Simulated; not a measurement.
# Cs2AlS4: one candidate structure, part 3 of 3

Where does Cs2AlS4 go from the start given, K2NiF4 type (I4/mmm, No. 139)?

DFT PBE, scalar-relativistic, plane waves, PAW. Earlier steps stand in the parts before.

## 4. The relaxation

input.yaml

```yaml
crystal:
  lattice:
    - [-2.4909360638, 2.4909360638, 8.5867805963]
    - [2.4909360638, -2.4909360638, 8.5867805963]
    - [2.4909360638, 2.4909360638, -8.5867805963]
  atoms:
    - { symbol: Cs, position: [0.3487391228, 0.3487391228, 0.0] }
    - { symbol: Cs, position: [0.6512608772, 0.6512608772, 0.0] }
    - { symbol: Al, position: [0.0, 0.0, 0.0] }
    - { symbol: S, position: [0.5, 0.0, 0.5] }
    - { symbol: S, position: [0.0, 0.5, 0.5] }
    - { symbol: S, position: [0.1313850885, 0.1313850885, 0.0] }
    - { symbol: S, position: [0.8686149115, 0.8686149115, 0.0] }
basis:
  ecutwfc: 420
kpoints:
  mp_grid: { grid: [10, 10, 10] }
hamiltonian:
  xc: pbe
scf:
  occupations: { method: gaussian, width: 0.1 }
output:
  forces: true
  stress: true
  eigenvalues: true
relax:
  adjacent_minimum: "off"
  f_tol: 0.01
  max_steps: 80
  cell: { stress_tol: 0.05 }
```

The run is started by

```console
$ dft run input.yaml --threads 1 --pin off --max-ram 2560MiB --backend cpu --events-out ev --progress --plain --runs-dir out
```

Output:

```text
Warning: RAYON_NUM_THREADS=1 ignored (pool sized by the plan → 1); use --threads N
basis.fft_grid_basis auto: the FFT boxes are laid along the combinations [[1, 0, 1], [0, 1, 1], [0, 0, 1]] of the cell's own vectors, 4.982, 4.982 and 9.281 Å long. The dense box has 36×36×64 points. Along the cell's own vectors, as sized, it would have 64×64×64, 3.16 times as many. Of the 16 symmetry operations that the crystal satisfies within crystal.symmetry.tolerance (time reversal apart; of a slab, those that keep its plane) the dense box along the cell's own vectors carries 16, and the one as laid loses 12 of those. basis.fft_grid_basis: typed keeps the cell's own vectors: state it where this run's energies or levels are differenced outside the engine with another run's, or held beside a run that keeps those vectors.
Engine: dft, aarch64-unknown-linux-gnu
Pseudopotentials: kind: paw
Pseudopotential: Cs, paw, valence charge 9, recommended cutoff 420 eV (normal), Cs.paw
Pseudopotential: Al, paw, valence charge 3, recommended cutoff 420 eV (normal), Al.paw
Pseudopotential: S, paw, valence charge 6, recommended cutoff 420 eV (normal), S.paw
Functional definition: PBE
  parameter kappa = 0.804
  parameter beta = 0.06672455060314922
  exchange = pbe_x(kappa = kappa, mu = beta*pi^2/3)
  correlation = pbe_c(beta = beta)
Crystal: 7 atoms, lattice volume = 213.116 Å³
Basis set: ecut = 420 eV, 4177 PW (Γ), FFT grids on a1+a3, a2+a3, a3, exchange–correlation on 72×72×128 points (8 copies of the dense FFT grid, shifted against one another)
Bands: 30, of which v1, the nominal top of the filled ones, is band 23 counted from 1 (22 counted from 0)
Symmetry: 16 space group operations
Space group: I4/mmm (ITA 139), of the structure as read, at distance tolerance 6.0e-5 Å
k-points: 102 of 1000
Non-local potential: Cs, projectors of the file, l = 0: 3, l = 1: 2, l = 2: 2, l = 3: 2
Non-local potential: Al, projectors of the file, l = 0: 2, l = 1: 2, l = 2: 1
Non-local potential: S, projectors of the file, l = 0: 2, l = 1: 2, l = 2: 2
PAW form: soft (Blöchl's): semilocal exchange-correlation on the pseudo side does not see the compensation charge
PAW one-centre angular grid: Cs, 194 points (default); XC on 64 Gauss nodes
PAW one-centre angular grid: Al, 110 points (default); XC on 64 Gauss nodes
PAW one-centre angular grid: S, 110 points (default); XC on 64 Gauss nodes
Initial density: superposition of atomic densities (neutral atoms: chi_scale 0, normalization atom), corrected by the library's trained network
Initial wavefunctions: pseudopotential atomic-orbital guess
Functional: x = pbe(κ = 0.804, μ = 0.2195149727645171), c = pbe(β = 0.06672455060314922)
SCF iter   1: F=—  HF=-15491.442747 eV  |F-HF|=—  |Δ(HF+E_count)|=         —  Δρ=2.65e-3  dr2=2.13e-2  ethr=1.77e-3  ⟨swp⟩=8.5  Hψ=17200  notcnv=0  defer=86
preconditioner: auto → LDOS  [metal: Δε(μ)=0.004 eV  Ē_g=9.493 eV  σ=0.100 eV  W_gap=0.02  n_scr=32 (ndim 8)  ℏωp=16.3 eV  f_vac=0.054  D(μ)=7.45/eV (n_scr^D=50)  β→1.0]
SCF iter   2: F=—  HF=-15491.439284 eV  |F-HF|=—  |Δ(HF+E_count)|=   3.46e-3  Δρ=1.55e-3  dr2=8.14e-3  ethr=4.74e-5  ⟨swp⟩=2.0  Hψ=6062  notcnv=0  defer=119
SCF iter   3: F=—  HF=-15491.437544 eV  |F-HF|=—  |Δ(HF+E_count)|=   1.74e-3  Δρ=3.29e-4  dr2=4.53e-4  ethr=1.81e-5  ⟨swp⟩=2.1  Hψ=4723  notcnv=0  defer=119
SCF iter   4: F=—  HF=-15491.437468 eV  |F-HF|=—  |Δ(HF+E_count)|=   7.56e-5  Δρ=1.22e-4  dr2=7.10e-5  ethr=1.01e-6  ⟨swp⟩=2.0  Hψ=5087  notcnv=0  defer=119
SCF iter   5: F=—  HF=-15491.437694 eV  |F-HF|=—  |Δ(HF+E_count)|=   2.25e-4  Δρ=2.86e-5  dr2=3.01e-6  ethr=1.58e-7  ⟨swp⟩=2.7  Hψ=5210  notcnv=0  defer=119
SCF iter   6: F=—  HF=-15491.437694 eV  |F-HF|=—  |Δ(HF+E_count)|=   5.16e-7  Δρ=1.15e-5  dr2=7.69e-7  ethr=6.68e-9  ⟨swp⟩=2.9  Hψ=5683  notcnv=0  defer=119
SCF iter   7: F=—  HF=-15491.437694 eV  |F-HF|=—  |Δ(HF+E_count)|=   5.59e-8  Δρ=4.10e-6  dr2=1.01e-7  ethr=1.71e-9  ⟨swp⟩=2.4  Hψ=4365  notcnv=0  defer=119
SCF iter   8: F=-15491.437694 eV  HF=-15491.437694 eV  |F-HF|=1.27e-8  |Δ(HF+E_count)|=   2.76e-9  Δρ=1.78e-6  dr2=1.59e-8  ethr=2.22e-10  ⟨swp⟩=10.9  Hψ=14412  notcnv=0
SCF 1 converged in 8 iterations: F = -15491.437694 eV  dr2 = 1.59e-8
relax step   1: F+E_penalty+E_count = -15491.43769424 eV  Δ(F+E_penalty+E_count) = +0.000e0 eV  max|allowed force component| = 1.154e-2 eV/Å  Δτ_max = 0.0000 Å  P = +0.040 GPa  Ω = 213.116 Å³  (8 SCF iters, dr2 threshold 1.00e-7 eV, accepted)
Crystal: 7 atoms, lattice volume = 213.402 Å³
Basis set: ecut = 420 eV, 4193 PW (Γ), FFT grids on a1+a3, a2+a3, a3, exchange–correlation on 72×72×128 points (8 copies of the dense FFT grid, shifted against one another)
Initial density: handed on by an earlier stage of this run
Initial wavefunctions: those handed on with the density
iter 1 solved again at ethr=1.61e-7 eV; its pass at ethr=3.10e-3 eV (dr2=7.24e-5 eV) is discarded
SCF iter   1: F=—  HF=-15491.437946 eV  |F-HF|=—  |Δ(HF+E_count)|=         —  Δρ=1.29e-4  dr2=7.88e-5  ethr=1.61e-7  ⟨swp⟩=2.9  Hψ=16532  notcnv=0
preconditioner: auto → LDOS  [metal: Δε(μ)=0.004 eV  Ē_g=9.511 eV  σ=0.100 eV  W_gap=0.02  n_scr=32 (ndim 8)  ℏωp=16.3 eV  f_vac=0.057  D(μ)=7.32/eV (n_scr^D=50)  β→1.0]
SCF iter   2: F=—  HF=-15491.438108 eV  |F-HF|=—  |Δ(HF+E_count)|=   1.62e-4  Δρ=5.72e-5  dr2=1.00e-5  ethr=1.61e-7  ⟨swp⟩=2.1  Hψ=4971  notcnv=0
SCF iter   3: F=—  HF=-15491.438106 eV  |F-HF|=—  |Δ(HF+E_count)|=   2.13e-6  Δρ=1.76e-5  dr2=2.44e-6  ethr=2.22e-8  ⟨swp⟩=2.0  Hψ=5271  notcnv=0
SCF iter   4: F=—  HF=-15491.438105 eV  |F-HF|=—  |Δ(HF+E_count)|=   3.48e-7  Δρ=6.62e-6  dr2=3.23e-7  ethr=5.42e-9  ⟨swp⟩=2.0  Hψ=3649  notcnv=0
SCF iter   5: F=-15491.438105 eV  HF=-15491.438105 eV  |F-HF|=4.17e-8  |Δ(HF+E_count)|=   2.70e-8  Δρ=2.21e-6  dr2=4.63e-8  ethr=2.00e-10  ⟨swp⟩=6.0  Hψ=13442  notcnv=0
SCF 2 converged in 5 iterations: F = -15491.438105 eV  dr2 = 4.63e-8
relax step   2: F+E_penalty+E_count = -15491.43810534 eV  Δ(F+E_penalty+E_count) = -4.111e-4 eV  max|allowed force component| = 5.474e-3 eV/Å  Δτ_max = 0.0033 Å  P = +0.022 GPa  Ω = 213.402 Å³  energy of the carried Pulay correction = -9.269e-6 eV  (5 SCF iters, dr2 threshold 9.01e-8 eV, accepted)
Crystal: 7 atoms, lattice volume = 213.911 Å³
Basis set: ecut = 420 eV, 4241 PW (Γ), FFT grids on a1+a3, a2+a3, a3, exchange–correlation on 72×72×128 points (8 copies of the dense FFT grid, shifted against one another)
iter 1 solved again at ethr=4.32e-7 eV; its pass at ethr=3.10e-3 eV (dr2=1.94e-4 eV) is discarded
SCF iter   1: F=—  HF=-15491.438327 eV  |F-HF|=—  |Δ(HF+E_count)|=         —  Δρ=2.85e-4  dr2=2.20e-4  ethr=4.32e-7  ⟨swp⟩=3.3  Hψ=17607  notcnv=0
preconditioner: auto → LDOS  [metal: Δε(μ)=0.001 eV  Ē_g=9.507 eV  σ=0.100 eV  W_gap=0.01  n_scr=32 (ndim 8)  ℏωp=16.3 eV  f_vac=0.059  D(μ)=7.28/eV (n_scr^D=50)  β→1.0]
SCF iter   2: F=—  HF=-15491.438265 eV  |F-HF|=—  |Δ(HF+E_count)|=   6.26e-5  Δρ=1.03e-4  dr2=2.98e-5  ethr=4.32e-7  ⟨swp⟩=2.0  Hψ=5128  notcnv=0
SCF iter   3: F=—  HF=-15491.438465 eV  |F-HF|=—  |Δ(HF+E_count)|=   2.00e-4  Δρ=3.10e-5  dr2=3.68e-6  ethr=6.62e-8  ⟨swp⟩=2.0  Hψ=5226  notcnv=0
SCF iter   4: F=—  HF=-15491.438465 eV  |F-HF|=—  |Δ(HF+E_count)|=   4.60e-7  Δρ=1.13e-5  dr2=7.96e-7  ethr=8.19e-9  ⟨swp⟩=2.9  Hψ=5909  notcnv=0
SCF iter   5: F=—  HF=-15491.438465 eV  |F-HF|=—  |Δ(HF+E_count)|=   5.25e-8  Δρ=4.61e-6  dr2=1.38e-7  ethr=1.77e-9  ⟨swp⟩=1.6  Hψ=4188  notcnv=0
SCF iter   6: F=-15491.438464 eV  HF=-15491.438465 eV  |F-HF|=2.32e-8  |Δ(HF+E_count)|=   1.49e-8  Δρ=1.65e-6  dr2=2.55e-8  ethr=8.23e-11  ⟨swp⟩=6.0  Hψ=12755  notcnv=0
SCF 3 converged in 6 iterations: F = -15491.438464 eV  dr2 = 2.55e-8
relax step   3: F+E_penalty+E_count = -15491.43846449 eV  Δ(F+E_penalty+E_count) = -3.591e-4 eV  max|allowed force component| = 3.141e-3 eV/Å  Δτ_max = 0.0080 Å  P = +0.007 GPa  Ω = 213.911 Å³  energy of the carried Pulay correction = -2.567e-5 eV  (6 SCF iters, dr2 threshold 3.70e-8 eV, accepted)
Initial wavefunctions: pseudopotential atomic-orbital guess (no wavefunctions were taken with the density)
iter 1 solved again at ethr=5.13e-7 eV; its pass at ethr=3.10e-3 eV (dr2=2.31e-4 eV) is discarded
SCF iter   1: F=—  HF=-15491.438289 eV  |F-HF|=—  |Δ(HF+E_count)|=         —  Δρ=3.33e-6  dr2=1.74e-8  ethr=5.13e-7  ⟨swp⟩=3.2  Hψ=25738  notcnv=0
eigensolver tolerance schedule: the retry pair's looser diagonalisation over-reported the residual by 13253.15 of it (diagonalisation noise at an unbounded share of the residual, at the tolerance the schedule requests for it); recorded, not acted on — ethr = c·dr2/N_el stays at c = 1.0e-1
preconditioner: auto → LDOS  [metal: Δε(μ)=0.001 eV  Ē_g=9.506 eV  σ=0.100 eV  W_gap=0.01  n_scr=32 (ndim 8)  ℏωp=16.3 eV  f_vac=0.059  D(μ)=7.29/eV (n_scr^D=50)  β→1.0]
SCF iter   2: F=—  HF=-15491.438492 eV  |F-HF|=—  |Δ(HF+E_count)|=   2.03e-4  Δρ=2.48e-6  dr2=1.47e-8  ethr=3.87e-11  ⟨swp⟩=3.2  Hψ=7710  notcnv=0
SCF iter   3: F=—  HF=-15491.438492 eV  |F-HF|=—  |Δ(HF+E_count)|=   3.19e-9  Δρ=1.22e-6  dr2=6.26e-9  ethr=3.26e-11  ⟨swp⟩=2.0  Hψ=4008  notcnv=0
SCF iter   4: F=—  HF=-15491.438492 eV  |F-HF|=—  |Δ(HF+E_count)|=   2.41e-9  Δρ=3.79e-7  dr2=8.01e-10  ethr=1.39e-11  ⟨swp⟩=1.0  Hψ=3060  notcnv=0
SCF iter   5: F=—  HF=-15491.438492 eV  |F-HF|=—  |Δ(HF+E_count)|=  3.51e-10  Δρ=3.64e-7  dr2=1.25e-10  ethr=1.78e-12  ⟨swp⟩=2.3  Hψ=4729  notcnv=0
SCF iter   6: F=-15491.438492 eV  HF=-15491.438492 eV  |F-HF|=3.64e-12  |Δ(HF+E_count)|=  2.40e-10  Δρ=6.91e-8  dr2=6.41e-12  ethr=1.00e-12  ⟨swp⟩=6.0  Hψ=13045  notcnv=0
SCF 4 converged in 6 iterations: F = -15491.438492 eV  dr2 = 6.41e-12
relax step   4: F+E_penalty+E_count = -15491.43849177 eV  Δ(F+E_penalty+E_count) = -2.728e-5 eV  max|allowed force component| = 3.130e-3 eV/Å  Δτ_max = 0.0000 Å  P = +0.008 GPa  Ω = 213.911 Å³  stress off target by 1.60e-2 GPa  SCF on the basis re-selected at this cell (its energy is not comparable with the rows above)  (6 SCF iters)
basis re-selected at this cell: Δ(F+E_penalty+E_count) = -2.728e-5 eV, ΔP = +0.000 GPa vs the last step (what re-selecting the basis moved, of the pressure what is left beyond the Pulay correction that the steps carried, after the strain that the cell walked since its last selection, with what the two solves' SCF thresholds leave and, on support functions, any second-order correction that the steps lacked; it is no measure of the basis error at this ecutwfc). This SCF's stress stands 1.60e-2 GPa from its target on what of the cell is left free (relax.cell.stress_tol is 5.00e-2 GPa) and its largest allowed force component is 3.13e-3 eV/Å (relax.f_tol is 1.00e-2 eV/Å): within both
SCF converged after 6 iterations
Free energy (F): -15491.438492 eV
Harris-Foulkes:  -15491.438492 eV  (|F-HF|=3.64e-12)
Internal energy: -15491.402065 eV  (E = F + TS)
E sigma→0 (E₀):  -15491.420278 eV
Entropy (-TS):   -0.036427 eV (-5.204 meV/atom)
Fermi energy:    3.993443 eV
--- Per-component energies (eV) ---
  E_band       = -116.196193
  E_kinetic    = 733.314655
  E_local      = -1126.238981  (includes V_loc(G=0)·N_el)
  E_nonlocal   = 183.913730
  E_hartree    = 393.594976
  E_xc         = -775.644425
  E_vxc        = -629.982907  (∫ρ·V_xc dr)
  E_paw        = -13001.375618  (= ΣΔE_a)
  E_vpaw       = -64.392619  (= ΣTr[D̂ρ^β])
  E_aug_tail   = 0.000001  (compensation charges beyond the density's cutoff)
  E_ewald      = -1898.966404
  E_smearing   = -0.036427  (= −TS)
  E_closure    = 0.000000  (closes the sum)
  Σ components = -15491.438492   (vs F -15491.438492, Δ=0.00e0)
--- Forces (eV/Å), atoms counted from 1 ---
  atom   1  Cs     0.00000000     0.00000000     0.00049962
  atom   2  Cs    -0.00000000    -0.00000000    -0.00049962
  atom   3  Al     0.00000000     0.00000000     0.00000000
  atom   4  S      0.00000000     0.00000000     0.00000000
  atom   5  S      0.00000000    -0.00000000    -0.00000000
  atom   6  S     -0.00000000     0.00000000     0.00312978
  atom   7  S      0.00000000    -0.00000000    -0.00312978
  max |Σ_I F_I| component: 4.34e-19 eV/Å
--- Stress (GPa, compression-positive) ---
        0.003522       0.000000      -0.000000
        0.000000       0.003522       0.000000
       -0.000000       0.000000       0.016021
  P = ⅓ Tr σ = 0.0077 GPa (0.077 kbar)
--- Band table (eV; the first three rows and the last of 102) ---
  k-point 0: bands = ["-16.3802", "-16.3543", "-8.5639", "-7.1676", "-6.8593", "-6.6817", "-3.2709", "-3.2602", "-3.2602", "-3.2153", "-3.2153", "-3.1705", "0.2569", "0.2569", "1.0056", "1.1267", "2.9992", "3.1674", "3.1674", "3.4648", "3.4648", "3.5936", "4.0550", "4.0550", "6.9386", "8.4069", "8.7466", "8.8545", "9.2780", "9.2780"]
  k-point 1: bands = ["-16.3768", "-16.3532", "-8.5082", "-7.1781", "-6.9275", "-6.7130", "-3.2979", "-3.2881", "-3.2150", "-3.2119", "-3.1763", "-3.1534", "-0.1877", "0.4583", "1.1387", "1.4409", "2.6702", "2.7846", "3.2231", "3.5032", "3.5249", "3.7656", "3.8473", "4.0372", "7.1484", "8.5371", "8.6041", "9.1044", "9.4071", "9.5417"]
  k-point 2: bands = ["-16.3682", "-16.3503", "-8.3449", "-7.1904", "-7.0939", "-6.7934", "-3.3603", "-3.3318", "-3.2219", "-3.1975", "-3.1386", "-3.1046", "-0.7675", "1.0169", "1.1696", "1.9439", "2.3548", "2.3875", "2.6999", "3.4117", "3.6040", "3.8899", "4.0135", "4.0308", "7.5726", "8.4840", "8.9179", "9.7875", "9.9314", "9.9466"]
  k-point 101: bands = ["-16.3756", "-16.3590", "-8.5791", "-7.1501", "-6.8593", "-6.6508", "-3.4439", "-3.2993", "-3.2993", "-3.1743", "-3.1743", "-3.0960", "0.2628", "0.2628", "1.0781", "1.3315", "3.0066", "3.1308", "3.1308", "3.3046", "3.4325", "3.4325", "4.0907", "4.0907", "7.0440", "8.0857", "8.7415", "9.3554", "9.5341", "9.8562"]
--- Relaxed structure (3 steps of the walk, 3 accepted, 1 SCFs on fresh bases) ---
  F+E_penalty+E_count = -15491.43849177 eV   max|allowed force component| = 3.130e-3 eV/Å   (the final SCF, on the basis selected at the relaxed cell)
  cell:  # Å, volume = 213.9106 Å³
    - [-2.4875493662484565, 2.4875493662484565, 8.642289663451066]
    - [2.4875493662484565, -2.4875493662484565, 8.642289663451066]
    - [2.4875493662484565, 2.4875493662484565, -8.642289663451066]
  atoms:
    - { symbol: Cs, position: [0.3491374043953781, 0.3491374043953781, 9.775823337008809e-37] }
    - { symbol: Cs, position: [0.650862595604622, 0.650862595604622, -8.985917918473061e-37] }
    - { symbol: Al, position: [1.082263762795052e-20, 1.0822637627950517e-20, -3.76987620111795e-36] }
    - { symbol: S, position: [0.49999999999999994, 1.0822637627950522e-20, 0.49999999999999994] }
    - { symbol: S, position: [1.0822637627950517e-20, 0.49999999999999994, 0.49999999999999994] }
    - { symbol: S, position: [0.1307304036466129, 0.1307304036466129, -9.031660779859226e-37] }
    - { symbol: S, position: [0.8692695963533872, 0.8692695963533872, -3.5481667119760665e-36] }
```

Wall time 2.4 min (1 thread of Arm Neoverse V2, shared host); peak memory 0.78 GiB.

The steps of the relaxation:

| step | energy from step 1 (eV/cell) | largest force component (eV/Å) | pressure (GPa) | volume (Å³) |
| --- | --- | --- | --- | --- |
| 1 | 0.0000 | 0.0115 | 0.04 | 213.12 |
| 2 | -0.0004 | 0.0055 | 0.02 | 213.40 |
| 3 | -0.0008 | 0.0031 | 0.01 | 213.91 |
| 4 | -0.0008 | 0.0031 | 0.01 | 213.91 |

Step 1 is the start. Step 4 repeats the geometry before it on a plane-wave basis chosen anew for that cell, so its energy need not be comparable with the rows above.

Lengths and angles in the start's conventional setting:

|  | before | after | change |
| --- | --- | --- | --- |
| a (Å) | 4.982 | 4.975 | -0.1 % |
| b (Å) | 4.982 | 4.975 | -0.1 % |
| c (Å) | 17.174 | 17.285 | +0.6 % |
| volume (Å³/atom) | 30.45 | 30.56 | +0.4 % |
| shortest distance (Å) | 2.256 | 2.260 | +0.1 % |
| space group (0.01 Å) | I4/mmm | I4/mmm | same |

The run keeps the 16 symmetry operations of the start, so it could not have lowered the symmetry.

## 5. Results

The summary covers parts 1 to 3. Changes of volume or cell count from the first structure of part 1.

Formation energies count from the elements, computed with the same settings in runs not shown here.

| quantity | value |
| --- | --- |
| cell (conventional) | a = 4.975 Å, b = 4.975 Å, c = 17.285 Å, α = 90.00°, β = 90.00°, γ = 90.00° |
| space group | I4/mmm (No. 139) |
| volume | 30.56 Å³/atom |
| gap on the mesh | none (metal) |
| formation energy from the elements | -0.593 eV/atom |

**Reading.** The space group stayed I4/mmm, and from the first guess the volume went from 25.87 to 30.56 Å³/atom. With -0.59 eV/atom it lies under the elements, which doesn't yet make it stable against other compounds of them. The final runs have no spin polarisation, so no magnetic state was tried and one may lie lower.
